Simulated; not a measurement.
# ScF3: further runs on a relaxed guess

Aim: for this structure of ScF3, get the carriers' masses, repeat the electronic structure at other levels of theory and fit an equation of state.

Program: an electronic-structure code. Level of theory: DFT PBE, scalar-relativistic, plane waves, PAW, unless a step names another level. These are calculated values, not measurements.

1 further run of the same task is left out (set aside as unsound or not needed).

### Step 1. Starting point

The structure is cubic, space group Pm-3m (No. 221). The conventional cell has a = 4.063 Å, b = 4.063 Å, c = 4.063 Å, α = 90.00°, β = 90.00°, γ = 90.00°. Sc (site symmetry m-3m) is surrounded by 6 F at 2.03 Å. F (site symmetry 4/mmm) is surrounded by 2 Sc at 2.03 Å.

Coordinates:

```cif
data_structure
_symmetry_space_group_name_H-M 'P 1'
_symmetry_Int_Tables_number 1
_cell_length_a 4.0632
_cell_length_b 4.0632
_cell_length_c 4.0632
_cell_angle_alpha 90.000
_cell_angle_beta 90.000
_cell_angle_gamma 90.000
_cell_volume 67.08
loop_
_atom_site_label
_atom_site_type_symbol
_atom_site_fract_x
_atom_site_fract_y
_atom_site_fract_z
_atom_site_occupancy
Sc1 Sc 0.50000 0.50000 0.50000 1
F1 F 0.00000 0.50000 0.50000 1
F2 F 0.50000 0.00000 0.50000 1
F3 F 0.50000 0.50000 0.00000 1
```

The cell was relaxed beforehand at this level, from a generated guess; it is a trial structure. At a tolerance of 0.02 Å it has space group Pm-3m (No. 221); it has 16.77 Å³/atom, an uncorrected energy of -3.97 eV/atom over the elements and, on its mesh, gap 6.14 eV.

### Step 2. Band edges anywhere in the zone

input.yaml reads:

```yaml
crystal:
  lattice:
    - [4.0631767754, 0.0, 0.0]
    - [0.0, 4.0631767754, 0.0]
    - [0.0, 0.0, 4.0631767754]
  atoms:
    - { symbol: Sc, position: [0.5, 0.5, 0.5] }
    - { symbol: F, position: [0.0, 0.5, 0.5] }
    - { symbol: F, position: [0.5, 0.0, 0.5] }
    - { symbol: F, position: [0.5, 0.5, 0.0] }
basis:
  ecutwfc: 420
kpoints:
  mp_grid: { grid: [6, 6, 6] }
  band_path: { path: [VBM, CBM], npoints: 2 }
hamiltonian:
  xc: pbe
scf:
  occupations: { method: gaussian, width: 0.02 }
output:
  forces: false
  stress: false
  eigenvalues: true
checkpoint:
  read: start.run
  write: ck
  compress: false
  write_wavefunctions: false
  write_every: 100000
```

Run with:

```
$ dft run input.yaml --threads 1 --pin off --max-ram 2560MiB --backend cpu --events-out ev --progress --plain --runs-dir out
```

Standard output, shortened:

```text
Warning: checkpoint.read: basis.xc_grid differs: saved 2, current 1 (points along each axis for each point of the dense box; where the key is left out runs that use forces, runs that use the stress, dielectric runs by a finite field, finite-displacement phonons, runs of [...]
Warning: RAYON_NUM_THREADS=1 ignored (pool sized by the plan → 1); use --threads N
[...]
Pseudopotentials: kind: paw
Pseudopotential: Sc, paw, valence charge 11, recommended cutoff 420 eV (normal), Sc.paw
Pseudopotential: F, paw, valence charge 7, recommended cutoff 420 eV (normal), F.paw
Functional definition: PBE
[...]
Crystal: 4 atoms, lattice volume = 67.081 Å³
Basis set: ecut = 420 eV, 1357 PW (Γ)
Bands: 20, of which v1, the nominal top of the filled ones, is band 16 counted from 1 (15 counted from 0)
Symmetry: 48 space group operations
[...]
SCF iter   2: F=-4568.461946 eV  HF=-4568.461946 eV  |F-HF|=2.77e-8  |Δ(HF+E_count)|=   1.29e-8  Δρ=1.38e-5  dr2=3.11e-8  ethr=3.13e-10  ⟨swp⟩=1.8  Hψ=1329  notcnv=0
[...]
NSCF: frozen V_eff on 20 k-points
NSCF: frozen V_eff on 20 k-points
NSCF: frozen V_eff on 20 k-points
NSCF: frozen V_eff on 20 k-points
NSCF: frozen V_eff on 4 k-points
NSCF: frozen V_eff on 6 k-points
NSCF: frozen V_eff on 6 k-points
NSCF: frozen V_eff on 6 k-points
NSCF: frozen V_eff on 3 k-points
NSCF: frozen V_eff on 3 k-points
SCF converged after 2 iterations
Free energy (F): -4568.461946 eV
[...]
E sigma→0 (E₀):  -4568.461946 eV
Fermi energy:    2.565793 eV
[...]
--- Band table (eV; the first three rows and the last of 20) ---
  k-point 0: bands = ["-46.6911", "-25.3228", "-25.3228", "-25.3228", "-20.4859", "-20.2316", "-20.2316", "-2.2136", "-2.2136", "-2.2136", "-1.0464", "-1.0464", "-1.0464", "-1.0225", "-1.0225", "-1.0225", "5.6380", "5.6380", "5.6380", "7.1240"]
[...]
```

Run time: 3.8 s. Hardware: 1 thread of Arm Neoverse V1, shared host; peak memory 0.29 GiB.

start.run is the saved state of the run that this one goes on from.

### Step 3. Eigenvalues a small step from each edge

Edit input.yaml of step 2 so:

```diff
@@ -14,3 +14,2 @@
   mp_grid: { grid: [6, 6, 6] }
-  band_path: { path: [VBM, CBM], npoints: 2 }
 hamiltonian:
@@ -23,2 +22,35 @@
   eigenvalues: true
+  eigenstates:
+    kpoints:
+      - [0.5, 0.5, 0.5]
+      - [0.512933493, 0.5, 0.5]
+      - [0.487066507, 0.5, 0.5]
+      - [0.5, 0.512933493, 0.5]
+      - [0.5, 0.487066507, 0.5]
+      - [0.5, 0.5, 0.512933493]
+      - [0.5, 0.5, 0.487066507]
+      - [0.509145361, 0.509145361, 0.5]
+      - [0.490854639, 0.490854639, 0.5]
+      - [0.509145361, 0.5, 0.509145361]
+      - [0.490854639, 0.5, 0.490854639]
+      - [0.5, 0.509145361, 0.509145361]
+      - [0.5, 0.490854639, 0.490854639]
+      - [0.507467156, 0.507467156, 0.507467156]
+      - [0.492532844, 0.492532844, 0.492532844]
+      - [0.0, 0.0, 0.0]
+      - [0.012933493, 0.0, 0.0]
+      - [-0.012933493, 0.0, 0.0]
+      - [0.0, 0.012933493, 0.0]
+      - [0.0, -0.012933493, 0.0]
+      - [0.0, 0.0, 0.012933493]
+      - [0.0, 0.0, -0.012933493]
+      - [0.009145361, 0.009145361, 0.0]
+      - [-0.009145361, -0.009145361, 0.0]
+      - [0.009145361, 0.0, 0.009145361]
+      - [-0.009145361, 0.0, -0.009145361]
+      - [0.0, 0.009145361, 0.009145361]
+      - [0.0, -0.009145361, -0.009145361]
+      - [0.007467156, 0.007467156, 0.007467156]
+      - [-0.007467156, -0.007467156, -0.007467156]
+    e_range: [-7.64445, 7.64445]
 checkpoint:
```

Run with:

```
$ dft run input.yaml --threads 1 --pin off --max-ram 2560MiB --backend cpu --events-out ev --progress --plain --runs-dir out
```

Standard output:

```text
Warning: checkpoint.read: basis.xc_grid differs: saved 2, current 1 (points along each axis for each point of the dense box; where the key is left out runs that use forces, runs that use the stress, dielectric runs by a finite field, finite-displacement phonons, runs of phonons.displacement_patterns under a GGA or a meta-GGA, phonons by method: dfpt, dielectric runs by the response, runs on support functions, runs on PAW files under a meta-GGA or a hybrid on one, runs at kind: all_electron or under a hybrid on a GGA, runs under a text's formulas of a gradient, and runs on PAW files that evaluate rPW86 or Becke's exchange or LYP's correlation can take a finer level, which can go by the root key accuracy; a number is taken as typed: the saved number, typed, holds this deck to the state's level, where the deck is accepted there); the SCF iterates at this deck's level from the saved density; a trajectory continued from that state goes on on another energy surface; basis.xc_grid: 2, typed and accepted, keeps it on the saved one
Warning: RAYON_NUM_THREADS=1 ignored (pool sized by the plan → 1); use --threads N
Engine: dft, aarch64-unknown-linux-gnu
Pseudopotentials: kind: paw
Pseudopotential: Sc, paw, valence charge 11, recommended cutoff 420 eV (normal), Sc.paw
Pseudopotential: F, paw, valence charge 7, recommended cutoff 420 eV (normal), F.paw
Functional definition: PBE
  parameter kappa = 0.804
  parameter beta = 0.06672455060314922
  exchange = pbe_x(kappa = kappa, mu = beta*pi^2/3)
  correlation = pbe_c(beta = beta)
Crystal: 4 atoms, lattice volume = 67.081 Å³
Basis set: ecut = 420 eV, 1357 PW (Γ)
Bands: 20, of which v1, the nominal top of the filled ones, is band 16 counted from 1 (15 counted from 0)
Symmetry: 48 space group operations
Space group: Pm-3m (ITA 221), of the structure as read, at distance tolerance 4.1e-5 Å
k-points: 20 of 216
Non-local potential: Sc, projectors of the file, l = 0: 3, l = 1: 2, l = 2: 3, l = 3: 1
Non-local potential: F, projectors of the file, l = 0: 2, l = 1: 2, l = 2: 1
PAW form: soft (Blöchl's): semilocal exchange-correlation on the pseudo side does not see the compensation charge
PAW one-centre angular grid: Sc, 590 points (default); XC on 64 Gauss nodes
PAW one-centre angular grid: F, 110 points (default); XC on 64 Gauss nodes
Initial density: read from a saved state, or passed on in memory by an earlier SCF of this step, an earlier step, the calling program or the single point that the run made first
Initial wavefunctions: pseudopotential atomic-orbital guess
Functional: x = pbe(κ = 0.804, μ = 0.2195149727645171), c = pbe(β = 0.06672455060314922)
iter 1 solved again at ethr=1.95e-7 eV; its pass at ethr=3.10e-3 eV (dr2=6.23e-5 eV) is discarded
SCF iter   1: F=—  HF=-4568.461946 eV  |F-HF|=—  |Δ(HF+E_count)|=         —  Δρ=2.53e-5  dr2=1.81e-7  ethr=1.95e-7  ⟨swp⟩=3.0  Hψ=2697  notcnv=0
preconditioner: auto → Resta (q_TF=auto, 2.412 Å⁻¹)  ε∞=3.1  [insulator: Δε(μ)=6.144 eV  Ē_g=16.980 eV  σ=0.020 eV  W_gap=1.00  n_scr=18 (ndim 8)  ℏωp=24.8 eV  f_vac=0.302  D(μ)=0.00/eV (n_scr^D=0)  ε∞_Penn≈3.1]
SCF iter   2: F=-4568.461946 eV  HF=-4568.461946 eV  |F-HF|=2.77e-8  |Δ(HF+E_count)|=   1.29e-8  Δρ=1.38e-5  dr2=3.11e-8  ethr=3.13e-10  ⟨swp⟩=1.8  Hψ=1329  notcnv=0
SCF 1 converged in 2 iterations: F = -4568.461946 eV  dr2 = 3.11e-8
NSCF: frozen V_eff on 30 k-points
SCF converged after 2 iterations
Free energy (F): -4568.461946 eV
Harris-Foulkes:  -4568.461946 eV  (|F-HF|=2.77e-8)
Internal energy: -4568.461946 eV  (E = F + TS)
E sigma→0 (E₀):  -4568.461946 eV
Fermi energy:    2.565793 eV
--- Per-component energies (eV) ---
  E_band       = -399.246038
  E_kinetic    = 880.770270
  E_local      = -3404.692827  (includes V_loc(G=0)·N_el)
  E_nonlocal   = 296.667518
  E_hartree    = 1288.148718
  E_xc         = -344.899000
  E_vxc        = -437.385011  (∫ρ·V_xc dr)
  E_paw        = -1555.060734  (= ΣΔE_a)
  E_vpaw       = -310.904467  (= ΣTr[D̂ρ^β])
  E_aug_tail   = 0.006346  (compensation charges beyond the density's cutoff)
  E_ewald      = -1729.402239
  E_smearing   = -0.000000  (= −TS)
  E_closure    = 0.000000  (closes the sum)
  Σ components = -4568.461946   (vs F -4568.461946, Δ=0.00e0)
--- Band table (eV; the first three rows and the last of 20) ---
  k-point 0: bands = ["-46.6911", "-25.3228", "-25.3228", "-25.3228", "-20.4859", "-20.2316", "-20.2316", "-2.2136", "-2.2136", "-2.2136", "-1.0464", "-1.0464", "-1.0464", "-1.0225", "-1.0225", "-1.0225", "5.6380", "5.6380", "5.6380", "7.1240"]
  k-point 1: bands = ["-46.6902", "-25.4176", "-25.3219", "-25.3219", "-20.4351", "-20.2304", "-20.0936", "-2.4845", "-2.1818", "-2.1818", "-1.2695", "-1.1595", "-1.1595", "-1.0737", "-1.0289", "-1.0289", "5.6465", "5.8404", "5.8404", "7.1303"]
  k-point 2: bands = ["-46.6883", "-25.5923", "-25.3201", "-25.3201", "-20.4029", "-20.2282", "-19.7564", "-3.1246", "-2.0939", "-2.0939", "-1.5614", "-1.4162", "-1.4162", "-1.1290", "-1.0250", "-1.0250", "5.6636", "6.2425", "6.2425", "7.1423"]
  k-point 19: bands = ["-46.6802", "-25.6647", "-25.6647", "-25.6647", "-19.5723", "-19.5723", "-19.5723", "-3.5304", "-3.3913", "-3.3913", "-2.6034", "-2.6034", "-2.6034", "-0.5064", "-0.5064", "-0.5064", "7.0905", "7.0905", "7.0905", "9.7950"]
```

It took 2.5 s on 1 thread of Arm Neoverse V1, shared host; peak memory 0.29 GiB.

The search puts the valence top at k = (0.500, 0.500, 0.500) and the conduction bottom at (0.000, 0.000, 0.000), 6.14 eV apart.

Curvature masses (electron masses; step 0.02 1/Å; n/a where the band is flat or the point is no extremum):

| carrier | band | x | y | z | [110] | [101] | [011] | [111] |
| --- | --- | --- | --- | --- | --- | --- | --- | --- |
| hole | 16 | n/a | n/a | n/a | 6.45 | 6.45 | 6.45 | 4.88 |
| hole | 15 | 2.35 | 2.35 | 2.35 | 3.62 | 3.62 | 3.62 | 3.07 |
| hole | 14 | 2.35 | 2.35 | 2.35 | 2.35 | 2.35 | 2.35 | 3.07 |
| electron | 17 | 27.23 | 27.23 | 27.23 | 2.29 | 2.29 | 2.29 | 1.75 |
| electron | 18 | 1.14 | 1.14 | 1.14 | 2.08 | 2.08 | 2.08 | 1.63 |
| electron | 19 | 1.14 | 1.14 | 1.14 | 1.14 | 1.14 | 1.14 | 1.63 |

[end of part 1 of 4]
